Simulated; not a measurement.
# TiW3Se: one candidate of a structure search, part 3 of 4

Where does this trial cell of TiW3Se go when cell and atoms are let free?

DFT PBE, scalar-relativistic, plane waves, PAW. The steps go on from the part before.

## 4. Full relaxation

The end of the coarse run is made exact in the group found at a tolerance of 0.06 Å and reduced to its primitive cell. The moments had died out, so spin is switched off.

Input file input.yaml:

```yaml
crystal:
  lattice:
    - [2.5025463839, -4.4028241837, 0.0]
    - [2.5025463839, 4.4028241837, 0.0]
    - [0.0, 0.0, 4.6985696517]
  atoms:
    - { symbol: Ti, position: [0.0, 0.0, 0.0] }
    - { symbol: W, position: [0.0, 0.0, 0.5] }
    - { symbol: W, position: [0.0, 0.5, 0.0] }
    - { symbol: W, position: [0.5, 0.0, 0.0] }
    - { symbol: Se, position: [0.5, 0.5, 0.5] }
basis:
  ecutwfc: 420
kpoints:
  mp_grid: { grid: [10, 10, 8] }
hamiltonian:
  xc: pbe
scf:
  occupations: { method: gaussian, width: 0.1 }
output:
  forces: true
  stress: true
  eigenvalues: true
relax:
  adjacent_minimum: "off"
  f_tol: 0.01
  max_steps: 80
  cell: { stress_tol: 0.05 }
```

Started as:

```console
dft run input.yaml --threads 1 --pin off --max-ram 2560MiB --backend cpu --events-out ev --progress --plain --runs-dir out
```

Standard output:

```text
Warning: RAYON_NUM_THREADS=1 ignored (pool sized by the plan → 1); use --threads N
Engine: dft, x86_64-unknown-linux-gnu
Pseudopotentials: kind: paw
Pseudopotential: Ti, paw, valence charge 12, recommended cutoff 420 eV (normal), Ti.paw
Pseudopotential: W, paw, valence charge 14, recommended cutoff 420 eV (normal), W.paw
Pseudopotential: Se, paw, valence charge 16, recommended cutoff 420 eV (normal), Se.paw
Functional definition: PBE
  parameter kappa = 0.804
  parameter beta = 0.06672455060314922
  exchange = pbe_x(kappa = kappa, mu = beta*pi^2/3)
  correlation = pbe_c(beta = beta)
Crystal: 5 atoms, lattice volume = 103.540 Å³
Basis set: ecut = 420 eV, 2069 PW (Γ), exchange–correlation on 72×72×64 points (8 copies of the dense FFT grid, shifted against one another)
Bands: 42, of which v1, the nominal top of the filled ones, is band 35 counted from 1 (34 counted from 0)
Symmetry: 8 space group operations
Space group: Cmmm (ITA 65), of the structure as read, at distance tolerance 4.7e-5 Å
k-points: 155 of 800
Non-local potential: Ti, projectors of the file, l = 0: 3, l = 1: 2, l = 2: 3, l = 3: 1
Non-local potential: W, projectors of the file, l = 0: 3, l = 1: 2, l = 2: 2, l = 3: 1
Non-local potential: Se, projectors of the file, l = 0: 2, l = 1: 2, l = 2: 3, l = 3: 1
PAW form: soft (Blöchl's): semilocal exchange-correlation on the pseudo side does not see the compensation charge
PAW one-centre angular grid: Ti, 590 points (default); XC on 64 Gauss nodes
PAW one-centre angular grid: W, 590 points (default); XC on 64 Gauss nodes
PAW one-centre angular grid: Se, 590 points (default); XC on 64 Gauss nodes
Initial density: superposition of atomic densities (neutral atoms: chi_scale 0, normalization atom), corrected by the library's trained network
Initial wavefunctions: pseudopotential atomic-orbital guess
Functional: x = pbe(κ = 0.804, μ = 0.2195149727645171), c = pbe(β = 0.06672455060314922)
SCF iter   1: F=—  HF=-39114.806794 eV  |F-HF|=—  |Δ(HF+E_count)|=         —  Δρ=1.02e-2  dr2=7.79e-2  ethr=1.77e-3  ⟨swp⟩=4.5  Hψ=22710  notcnv=0
preconditioner: auto → Kerker (q_TF=auto, 2.556 Å⁻¹)  [metal: Δε(μ)=0.012 eV  Ē_g=4.819 eV  σ=0.100 eV  W_gap=0.07  n_scr=26 (ndim 8)  ℏωp=19.3 eV  f_vac=0.000  D(μ)=2.79/eV (n_scr^D=20)]
SCF iter   2: F=—  HF=-39114.799706 eV  |F-HF|=—  |Δ(HF+E_count)|=   7.09e-3  Δρ=5.95e-3  dr2=2.86e-2  ethr=1.11e-4  ⟨swp⟩=1.0  Hψ=7750  notcnv=0
SCF iter   3: F=—  HF=-39114.795687 eV  |F-HF|=—  |Δ(HF+E_count)|=   4.02e-3  Δρ=6.41e-4  dr2=5.33e-4  ethr=4.09e-5  ⟨swp⟩=2.0  Hψ=8046  notcnv=0  defer=1
SCF iter   4: F=—  HF=-39114.795684 eV  |F-HF|=—  |Δ(HF+E_count)|=   3.46e-6  Δρ=2.82e-4  dr2=7.49e-5  ethr=7.62e-7  ⟨swp⟩=2.0  Hψ=10975  notcnv=0  defer=1
SCF iter   5: F=—  HF=-39114.795666 eV  |F-HF|=—  |Δ(HF+E_count)|=   1.78e-5  Δρ=8.42e-5  dr2=1.04e-5  ethr=1.07e-7  ⟨swp⟩=2.0  Hψ=10542  notcnv=0  defer=1
SCF iter   6: F=—  HF=-39114.795667 eV  |F-HF|=—  |Δ(HF+E_count)|=   9.24e-7  Δρ=3.49e-5  dr2=1.78e-6  ethr=1.48e-8  ⟨swp⟩=2.0  Hψ=10811  notcnv=0  defer=1
SCF iter   7: F=—  HF=-39114.795667 eV  |F-HF|=—  |Δ(HF+E_count)|=   2.40e-7  Δρ=1.04e-5  dr2=2.81e-7  ethr=2.54e-9  ⟨swp⟩=2.0  Hψ=8346  notcnv=0  defer=1
SCF iter   8: F=-39114.795667 eV  HF=-39114.795667 eV  |F-HF|=8.98e-9  |Δ(HF+E_count)|=   9.42e-9  Δρ=3.78e-6  dr2=3.18e-8  ethr=1.43e-10  ⟨swp⟩=8.1  Hψ=22280  notcnv=0
SCF 1 converged in 8 iterations: F = -39114.795667 eV  dr2 = 3.18e-8
relax step   1: F+E_penalty+E_count = -39114.79566695 eV  Δ(F+E_penalty+E_count) = +0.000e0 eV  max|allowed force component| = 1.089e-29 eV/Å  Δτ_max = 0.0000 Å  P = -0.226 GPa  Ω = 103.540 Å³  (8 SCF iters, dr2 threshold 1.00e-7 eV, accepted)
Crystal: 5 atoms, lattice volume = 103.891 Å³
Basis set: ecut = 420 eV, 2037 PW (Γ), exchange–correlation on 72×72×64 points (8 copies of the dense FFT grid, shifted against one another)
Initial density: handed on by an earlier stage of this run
Initial wavefunctions: those handed on with the density
iter 1 solved again at ethr=6.11e-5 eV; its pass at ethr=3.10e-3 eV (dr2=4.28e-2 eV) is discarded
SCF iter   1: F=—  HF=-39114.822256 eV  |F-HF|=—  |Δ(HF+E_count)|=         —  Δρ=4.49e-3  dr2=4.39e-2  ethr=6.11e-5  ⟨swp⟩=1.4  Hψ=31176  notcnv=0
preconditioner: auto → Kerker (q_TF=auto, 2.555 Å⁻¹)  [metal: Δε(μ)=0.008 eV  Ē_g=4.869 eV  σ=0.100 eV  W_gap=0.05  n_scr=26 (ndim 8)  ℏωp=19.3 eV  f_vac=0.000  D(μ)=2.62/eV (n_scr^D=20)]
SCF iter   2: F=—  HF=-39114.817217 eV  |F-HF|=—  |Δ(HF+E_count)|=   5.04e-3  Δρ=1.86e-3  dr2=7.86e-3  ethr=6.11e-5  ⟨swp⟩=2.0  Hψ=7186  notcnv=0
SCF iter   3: F=—  HF=-39114.815696 eV  |F-HF|=—  |Δ(HF+E_count)|=   1.52e-3  Δρ=4.20e-4  dr2=3.53e-4  ethr=1.12e-5  ⟨swp⟩=2.0  Hψ=7446  notcnv=0
SCF iter   4: F=—  HF=-39114.815609 eV  |F-HF|=—  |Δ(HF+E_count)|=   8.71e-5  Δρ=1.16e-4  dr2=1.61e-5  ethr=5.04e-7  ⟨swp⟩=2.0  Hψ=9363  notcnv=0
SCF iter   5: F=—  HF=-39114.815606 eV  |F-HF|=—  |Δ(HF+E_count)|=   3.13e-6  Δρ=3.74e-5  dr2=3.03e-6  ethr=2.31e-8  ⟨swp⟩=2.0  Hψ=11236  notcnv=0
SCF iter   6: F=-39114.815604 eV  HF=-39114.815604 eV  |F-HF|=2.28e-7  |Δ(HF+E_count)|=   1.44e-6  Δρ=1.79e-5  dr2=4.92e-7  ethr=7.14e-10  ⟨swp⟩=4.2  Hψ=30097  notcnv=0
the search or the solves at the SCF's close seem to have found levels that the self-consistency loop had missed (the run counts 1). By its estimate they hold under 1e-12 electrons; where the run keeps them, the occupations were computed again with them
SCF 2 converged in 6 iterations: F = -39114.815604 eV  dr2 = 4.92e-7
relax step   2: F+E_penalty+E_count = -39114.81560426 eV  Δ(F+E_penalty+E_count) = -1.994e-2 eV  max|allowed force component| = 1.010e-29 eV/Å  Δτ_max = 0.0000 Å  P = +0.589 GPa  Ω = 103.891 Å³  energy of the carried Pulay correction = -4.819e-5 eV  (6 SCF iters, dr2 threshold 5.00e-7 eV, accepted)
Crystal: 5 atoms, lattice volume = 105.178 Å³
Basis set: ecut = 420 eV, 2073 PW (Γ), exchange–correlation on 72×72×64 points (8 copies of the dense FFT grid, shifted against one another)
iter 1 solved again at ethr=4.08e-5 eV; its pass at ethr=3.10e-3 eV (dr2=2.86e-2 eV) is discarded
SCF iter   1: F=—  HF=-39114.819330 eV  |F-HF|=—  |Δ(HF+E_count)|=         —  Δρ=3.21e-3  dr2=2.82e-2  ethr=4.08e-5  ⟨swp⟩=1.7  Hψ=29848  notcnv=0
preconditioner: auto → Kerker (q_TF=auto, 2.549 Å⁻¹)  [metal: Δε(μ)=0.021 eV  Ē_g=4.825 eV  σ=0.100 eV  W_gap=0.12  n_scr=26 (ndim 8)  ℏωp=19.2 eV  f_vac=0.000  D(μ)=2.71/eV (n_scr^D=20)]
SCF iter   2: F=—  HF=-39114.816363 eV  |F-HF|=—  |Δ(HF+E_count)|=   2.97e-3  Δρ=1.24e-3  dr2=5.98e-3  ethr=4.04e-5  ⟨swp⟩=1.9  Hψ=7063  notcnv=0
SCF iter   3: F=—  HF=-39114.815320 eV  |F-HF|=—  |Δ(HF+E_count)|=   1.04e-3  Δρ=3.58e-4  dr2=5.34e-4  ethr=8.54e-6  ⟨swp⟩=2.0  Hψ=7570  notcnv=0
SCF iter   4: F=—  HF=-39114.815210 eV  |F-HF|=—  |Δ(HF+E_count)|=   1.10e-4  Δρ=1.22e-4  dr2=2.43e-5  ethr=7.63e-7  ⟨swp⟩=2.0  Hψ=11290  notcnv=0
SCF iter   5: F=—  HF=-39114.815190 eV  |F-HF|=—  |Δ(HF+E_count)|=   2.06e-5  Δρ=5.92e-5  dr2=6.52e-6  ethr=3.47e-8  ⟨swp⟩=2.0  Hψ=10653  notcnv=0
SCF iter   6: F=—  HF=-39114.815189 eV  |F-HF|=—  |Δ(HF+E_count)|=   3.34e-7  Δρ=2.26e-5  dr2=9.19e-7  ethr=9.32e-9  ⟨swp⟩=2.1  Hψ=8619  notcnv=0
SCF iter   7: F=-39114.815189 eV  HF=-39114.815189 eV  |F-HF|=3.08e-8  |Δ(HF+E_count)|=   9.21e-8  Δρ=6.64e-6  dr2=8.96e-8  ethr=7.14e-10  ⟨swp⟩=5.7  Hψ=23875  notcnv=0
SCF 3 converged in 7 iterations: F = -39114.815189 eV  dr2 = 8.96e-8
relax step   3: F+E_penalty+E_count = -39114.81518931 eV  Δ(F+E_penalty+E_count) = +4.149e-4 eV  max|allowed force component| = 5.049e-30 eV/Å  Δτ_max = 0.0000 Å  P = -0.672 GPa  Ω = 105.178 Å³  energy of the carried Pulay correction = -3.205e-4 eV  (7 SCF iters, dr2 threshold 5.00e-7 eV, rejected (line search))
Crystal: 5 atoms, lattice volume = 104.440 Å³
Basis set: ecut = 420 eV, 2045 PW (Γ), exchange–correlation on 72×72×64 points (8 copies of the dense FFT grid, shifted against one another)
iter 1 solved again at ethr=1.30e-5 eV; its pass at ethr=3.10e-3 eV (dr2=9.13e-3 eV) is discarded
SCF iter   1: F=—  HF=-39114.817954 eV  |F-HF|=—  |Δ(HF+E_count)|=         —  Δρ=1.82e-3  dr2=8.95e-3  ethr=1.30e-5  ⟨swp⟩=2.4  Hψ=29879  notcnv=0
preconditioner: auto → Kerker (q_TF=auto, 2.552 Å⁻¹)  [metal: Δε(μ)=0.003 eV  Ē_g=4.836 eV  σ=0.100 eV  W_gap=0.01  n_scr=26 (ndim 8)  ℏωp=19.2 eV  f_vac=0.000  D(μ)=2.72/eV (n_scr^D=20)]
SCF iter   2: F=—  HF=-39114.817039 eV  |F-HF|=—  |Δ(HF+E_count)|=   9.14e-4  Δρ=6.99e-4  dr2=1.86e-3  ethr=1.28e-5  ⟨swp⟩=1.9  Hψ=7062  notcnv=0
SCF iter   3: F=—  HF=-39114.816701 eV  |F-HF|=—  |Δ(HF+E_count)|=   3.38e-4  Δρ=2.06e-4  dr2=1.87e-4  ethr=2.66e-6  ⟨swp⟩=2.0  Hψ=7186  notcnv=0
SCF iter   4: F=—  HF=-39114.816661 eV  |F-HF|=—  |Δ(HF+E_count)|=   4.06e-5  Δρ=7.89e-5  dr2=9.43e-6  ethr=2.67e-7  ⟨swp⟩=2.0  Hψ=11269  notcnv=0
SCF iter   5: F=—  HF=-39114.816643 eV  |F-HF|=—  |Δ(HF+E_count)|=   1.74e-5  Δρ=3.53e-5  dr2=2.09e-6  ethr=1.35e-8  ⟨swp⟩=2.0  Hψ=10943  notcnv=0
SCF iter   6: F=—  HF=-39114.816642 eV  |F-HF|=—  |Δ(HF+E_count)|=   1.09e-6  Δρ=1.38e-5  dr2=3.13e-7  ethr=2.99e-9  ⟨swp⟩=2.0  Hψ=11300  notcnv=0
SCF iter   7: F=—  HF=-39114.816642 eV  |F-HF|=—  |Δ(HF+E_count)|=   3.52e-8  Δρ=3.43e-6  dr2=2.59e-8  ethr=4.47e-10  ⟨swp⟩=2.0  Hψ=8552  notcnv=0
SCF iter   8: F=—  HF=-39114.816642 eV  |F-HF|=—  |Δ(HF+E_count)|=   1.27e-9  Δρ=1.42e-6  dr2=3.76e-9  ethr=3.70e-11  ⟨swp⟩=2.0  Hψ=11277  notcnv=0
SCF iter   9: F=—  HF=-39114.816642 eV  |F-HF|=—  |Δ(HF+E_count)|=  1.96e-10  Δρ=3.61e-7  dr2=2.54e-10  ethr=5.37e-12  ⟨swp⟩=2.0  Hψ=8413  notcnv=0
SCF iter  10: F=-39114.816642 eV  HF=-39114.816642 eV  |F-HF|=7.28e-12  |Δ(HF+E_count)|=  7.28e-12  Δρ=1.01e-7  dr2=2.00e-11  ethr=1.00e-12  ⟨swp⟩=4.2  Hψ=21491  notcnv=0
the search or the solves at the SCF's close seem to have found levels that the self-consistency loop had missed (the run counts 1). By its estimate they hold under 1e-12 electrons; where the run keeps them, the occupations were computed again with them
SCF 4 converged in 10 iterations: F = -39114.816642 eV  dr2 = 2.00e-11
relax step   4: F+E_penalty+E_count = -39114.81664214 eV  Δ(F+E_penalty+E_count) = -1.038e-3 eV  max|allowed force component| = 1.262e-29 eV/Å  Δτ_max = 0.0000 Å  P = +0.054 GPa  Ω = 104.440 Å³  energy of the carried Pulay correction = -1.640e-4 eV  (10 SCF iters, accepted)
Crystal: 5 atoms, lattice volume = 104.514 Å³
iter 1 solved again at ethr=2.01e-7 eV; its pass at ethr=3.10e-3 eV (dr2=1.41e-4 eV) is discarded
SCF iter   1: F=—  HF=-39114.816681 eV  |F-HF|=—  |Δ(HF+E_count)|=         —  Δρ=2.32e-4  dr2=1.42e-4  ethr=2.01e-7  ⟨swp⟩=2.3  Hψ=29271  notcnv=0
preconditioner: auto → Kerker (q_TF=auto, 2.552 Å⁻¹)  [metal: Δε(μ)=0.001 eV  Ē_g=4.841 eV  σ=0.100 eV  W_gap=0.01  n_scr=26 (ndim 8)  ℏωp=19.2 eV  f_vac=0.000  D(μ)=2.71/eV (n_scr^D=20)]
SCF iter   2: F=—  HF=-39114.816674 eV  |F-HF|=—  |Δ(HF+E_count)|=   6.79e-6  Δρ=8.78e-5  dr2=2.72e-5  ethr=2.01e-7  ⟨swp⟩=2.0  Hψ=7209  notcnv=0
SCF iter   3: F=—  HF=-39114.816648 eV  |F-HF|=—  |Δ(HF+E_count)|=   2.63e-5  Δρ=2.45e-5  dr2=2.40e-6  ethr=3.88e-8  ⟨swp⟩=2.0  Hψ=7222  notcnv=0
SCF iter   4: F=—  HF=-39114.816647 eV  |F-HF|=—  |Δ(HF+E_count)|=   4.45e-7  Δρ=9.64e-6  dr2=1.55e-7  ethr=3.43e-9  ⟨swp⟩=2.0  Hψ=8726  notcnv=0
iter 5 did not close the SCF: its close was put off for the readings that it lacked (scf_convergence_deferred on its scf_iter line)
SCF iter   5: F=-39114.816647 eV  HF=-39114.816647 eV  |F-HF|=1.03e-8  |Δ(HF+E_count)|=   2.25e-8  Δρ=2.46e-6  dr2=1.00e-8  ethr=2.22e-10  ⟨swp⟩=2.0  Hψ=10931  notcnv=0
SCF iter   6: F=-39114.816647 eV  HF=-39114.816647 eV  |F-HF|=1.40e-9  |Δ(HF+E_count)|=   2.78e-9  Δρ=1.24e-6  dr2=2.76e-9  ethr=1.43e-11  ⟨swp⟩=2.6  Hψ=23158  notcnv=0
SCF 5 converged in 6 iterations: F = -39114.816647 eV  dr2 = 2.76e-9
relax step   5: F+E_penalty+E_count = -39114.81664704 eV  Δ(F+E_penalty+E_count) = -4.892e-6 eV  max|allowed force component| = 8.520e-30 eV/Å  Δτ_max = 0.0000 Å  P = +0.002 GPa  Ω = 104.514 Å³  energy of the carried Pulay correction = -1.790e-4 eV  (6 SCF iters, dr2 threshold 1.92e-8 eV, accepted)
Initial wavefunctions: pseudopotential atomic-orbital guess (no wavefunctions were taken with the density)
iter 1 solved again at ethr=9.42e-8 eV; its pass at ethr=3.10e-3 eV (dr2=6.59e-5 eV) is discarded
SCF iter   1: F=—  HF=-39114.816224 eV  |F-HF|=—  |Δ(HF+E_count)|=         —  Δρ=2.88e-4  dr2=1.93e-6  ethr=9.42e-8  ⟨swp⟩=3.4  Hψ=39772  notcnv=0
preconditioner: auto → Kerker (q_TF=auto, 2.552 Å⁻¹)  [metal: Δε(μ)=0.005 eV  Ē_g=4.840 eV  σ=0.100 eV  W_gap=0.03  n_scr=26 (ndim 8)  ℏωp=19.2 eV  f_vac=0.000  D(μ)=2.71/eV (n_scr^D=20)]
SCF iter   2: F=—  HF=-39114.816672 eV  |F-HF|=—  |Δ(HF+E_count)|=   4.48e-4  Δρ=1.46e-4  dr2=4.98e-7  ethr=2.76e-9  ⟨swp⟩=2.0  Hψ=8119  notcnv=0
SCF iter   3: F=—  HF=-39114.816827 eV  |F-HF|=—  |Δ(HF+E_count)|=   1.55e-4  Δρ=2.03e-6  dr2=2.25e-9  ethr=7.11e-10  ⟨swp⟩=2.0  Hψ=7372  notcnv=0
SCF iter   4: F=—  HF=-39114.816827 eV  |F-HF|=—  |Δ(HF+E_count)|=   1.56e-8  Δρ=5.45e-7  dr2=4.58e-10  ethr=3.22e-12  ⟨swp⟩=2.0  Hψ=11381  notcnv=0
SCF iter   5: F=—  HF=-39114.816827 eV  |F-HF|=—  |Δ(HF+E_count)|=  1.46e-11  Δρ=3.14e-7  dr2=1.99e-10  ethr=1.00e-12  ⟨swp⟩=2.0  Hψ=7413  notcnv=0
SCF iter   6: F=—  HF=-39114.816827 eV  |F-HF|=—  |Δ(HF+E_count)|=  1.46e-11  Δρ=1.61e-7  dr2=6.31e-11  ethr=1.00e-12  ⟨swp⟩=1.0  Hψ=6510  notcnv=0
SCF iter   7: F=-39114.816827 eV  HF=-39114.816827 eV  |F-HF|=2.18e-11  |Δ(HF+E_count)|=  7.28e-12  Δρ=5.95e-8  dr2=6.56e-12  ethr=1.00e-12  ⟨swp⟩=4.1  Hψ=19792  notcnv=0
SCF 6 converged in 7 iterations: F = -39114.816827 eV  dr2 = 6.56e-12
relax step   6: F+E_penalty+E_count = -39114.81682717 eV  Δ(F+E_penalty+E_count) = -1.801e-4 eV  max|allowed force component| = 1.578e-29 eV/Å  Δτ_max = 0.0000 Å  P = +0.001 GPa  Ω = 104.514 Å³  stress off target by 2.41e-3 GPa  SCF on the basis re-selected at this cell (its energy is not comparable with the rows above)  (7 SCF iters)
basis re-selected at this cell: Δ(F+E_penalty+E_count) = -1.801e-4 eV, ΔP = -0.001 GPa vs the last step (what re-selecting the basis moved, of the pressure what is left beyond the Pulay correction that the steps carried, after the strain that the cell walked since its last selection, with what the two solves' SCF thresholds leave and, on support functions, any second-order correction that the steps lacked; it is no measure of the basis error at this ecutwfc). This SCF's stress stands 2.41e-3 GPa from its target on what of the cell is left free (relax.cell.stress_tol is 5.00e-2 GPa) and its largest allowed force component is 1.58e-29 eV/Å (relax.f_tol is 1.00e-2 eV/Å): within both
SCF converged after 7 iterations
Free energy (F): -39114.816827 eV
Harris-Foulkes:  -39114.816827 eV  (|F-HF|=2.18e-11)
Internal energy: -39114.803275 eV  (E = F + TS)
E sigma→0 (E₀):  -39114.810051 eV
Entropy (-TS):   -0.013552 eV (-2.710 meV/atom)
Fermi energy:    13.933347 eV
--- Per-component energies (eV) ---
  E_band       = -1049.117135
  E_kinetic    = 1739.708788
  E_local      = -6280.048623  (includes V_loc(G=0)·N_el)
  E_nonlocal   = -571.805916
  E_hartree    = 2663.184343
  E_xc         = -995.511576
  E_vxc        = -927.648614  (∫ρ·V_xc dr)
  E_paw        = -28652.348978  (= ΣΔE_a)
  E_vpaw       = -335.690906  (= ΣTr[D̂ρ^β])
  E_aug_tail   = -0.000652  (compensation charges beyond the density's cutoff)
  E_ewald      = -7017.980662
  E_smearing   = -0.013552  (= −TS)
  E_closure    = -0.000000  (closes the sum)
  Σ components = -39114.816827   (vs F -39114.816827, Δ=0.00e0)
--- Forces (eV/Å), atoms counted from 1 ---
  atom   1  Ti    -0.00000000     0.00000000     0.00000000
  atom   2  W     -0.00000000     0.00000000     0.00000000
  atom   3  W     -0.00000000     0.00000000     0.00000000
  atom   4  W      0.00000000    -0.00000000     0.00000000
  atom   5  Se     0.00000000     0.00000000     0.00000000
  max |Σ_I F_I| component: 3.16e-29 eV/Å
--- Stress (GPa, compression-positive) ---
        0.002413      -0.000000      -0.000000
       -0.000000      -0.000511      -0.000000
       -0.000000      -0.000000       0.002210
  P = ⅓ Tr σ = 0.0014 GPa (0.014 kbar)
--- Band table (eV; the first three rows and the last of 155) ---
  k-point 0: bands = ["-60.0505", "-59.8771", "-59.6778", "-42.0592", "-35.2693", "-35.2668", "-35.1983", "-35.1861", "-35.1818", "-25.1581", "-24.5592", "-24.4919", "-24.2863", "-24.2523", "-24.1695", "-24.0150", "-23.9049", "-23.0283", "-18.3945", "-18.2848", "-18.2577", "-0.4638", "7.8262", "9.7967", "10.1198", "10.1304", "10.3968", "10.4945", "10.7530", "10.8263", "11.3103", "11.4010", "11.6252", "11.9156", "12.9803", "15.1614", "15.7725", "15.8869", "16.2553", "16.4946", "16.7123", "17.2229"]
  k-point 1: bands = ["-60.0505", "-59.8771", "-59.6778", "-42.0605", "-35.2693", "-35.2668", "-35.1983", "-35.1861", "-35.1818", "-25.1579", "-24.5585", "-24.4641", "-24.2829", "-24.2528", "-24.1729", "-24.0152", "-23.9052", "-23.0283", "-18.3955", "-18.3041", "-18.2858", "-0.4479", "7.8247", "9.7598", "9.8768", "10.0310", "10.2168", "10.5685", "10.9193", "11.0354", "11.3844", "11.7027", "11.9005", "12.1718", "12.9770", "15.1479", "15.2435", "15.7979", "16.1339", "16.2238", "16.9864", "17.2026"]
  k-point 2: bands = ["-60.0503", "-59.8772", "-59.6778", "-42.0634", "-35.2693", "-35.2668", "-35.1983", "-35.1861", "-35.1818", "-25.1574", "-24.5570", "-24.3949", "-24.2737", "-24.2546", "-24.1820", "-24.0155", "-23.9060", "-23.0283", "-18.4172", "-18.3980", "-18.2882", "-0.4089", "7.7690", "9.2680", "9.8994", "10.0898", "10.2719", "10.3737", "11.2256", "11.5108", "11.5848", "12.2840", "12.6083", "12.6327", "12.9560", "14.5950", "15.0330", "15.4131", "15.5483", "15.8366", "17.1436", "17.1515"]
  k-point 154: bands = ["-60.0501", "-59.8770", "-59.6779", "-42.0718", "-35.2693", "-35.2668", "-35.1983", "-35.1861", "-35.1818", "-25.1295", "-24.5564", "-24.3136", "-24.2838", "-24.2123", "-24.1264", "-24.0146", "-23.8802", "-23.0258", "-18.5848", "-18.4603", "-18.4592", "-0.3342", "8.7776", "9.3923", "9.7272", "9.8937", "10.3793", "11.0390", "11.5760", "11.7211", "12.3640", "12.7051", "13.8134", "14.3287", "14.3837", "14.3860", "14.8925", "15.0249", "15.1418", "15.2773", "15.4864", "15.8814"]
--- Relaxed structure (5 steps of the walk, 4 accepted, 1 SCFs on fresh bases) ---
  F+E_penalty+E_count = -39114.81682717 eV   max|allowed force component| = 1.578e-29 eV/Å   (the final SCF, on the basis selected at the relaxed cell)
  cell:  # Å, volume = 104.5137 Å³
    - [2.47191543956671, -4.460329046763341, 0.0]
    - [2.47191543956671, 4.460329046763341, 0.0]
    - [0.0, 0.0, 4.73961139824566]
  atoms:
    - { symbol: Ti, position: [0.0, 0.0, 0.0] }
    - { symbol: W, position: [0.0, 0.0, 0.5] }
    - { symbol: W, position: [-2.7755575615628914e-17, 0.5, 0.0] }
    - { symbol: W, position: [0.5, -2.7755575615628914e-17, 0.0] }
    - { symbol: Se, position: [0.49999999999999994, 0.49999999999999994, 0.5] }
```

It took 1.9 min on 1 thread of Intel Xeon 6975P-C (Granite Rapids), shared host; peak memory 0.8 GiB.

Step by step:

```csv
step,E - E(step 1) (eV/cell),largest force component (eV/Å),pressure (GPa),volume (Å³)
1,0.0000,0.0000,-0.23,103.54
2,-0.0199,0.0000,0.59,103.89
3,-0.0195,0.0000,-0.67,105.18
4,-0.0210,0.0000,0.05,104.44
5,-0.0210,0.0000,0.00,104.51
6,-0.0212,0.0000,0.00,104.51
```

Step 1 is the start. Step 6 repeats the geometry before it on a plane-wave basis chosen anew for that cell, so its energy need not be comparable with the rows above. Step 3 was tried and not accepted.

Lengths and angles in the start's conventional setting:

|  | before | after | change |
| --- | --- | --- | --- |
| a (Å) | 5.005 | 4.944 | -1.2 % |
| b (Å) | 8.806 | 8.921 | +1.3 % |
| c (Å) | 4.699 | 4.740 | +0.9 % |
| volume (Å³/atom) | 20.71 | 20.90 | +0.9 % |
| shortest distance (Å) | 2.349 | 2.370 | +0.9 % |
| space group (0.01 Å) | Cmmm | Cmmm | same |

Forces and stress were held to the start's 8 operations: a distortion of lower symmetry was not tested.

[end of part 3 of 4]
